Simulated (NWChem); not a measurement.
# C₃H₅Br; SMILES C/C=C\Br

All runs: NWChem. Pople sets run with spherical d functions. Structure relaxed at the B3LYP/6-31G* (spherical d) level. Level: PBE0/6-31G* with SMD (1 M gas to 1 M solution), gas-phase geometry.

Among these, which solvent gives the highest value of “solvation free energy (kcal/mol)”?
A) tetrahydrofuran
B) dimethyl sulfoxide
C) dichloromethane
D) water

D, water. Values: dichloromethane -5.0; tetrahydrofuran -4.2; dimethyl sulfoxide -3.1; water -0.6
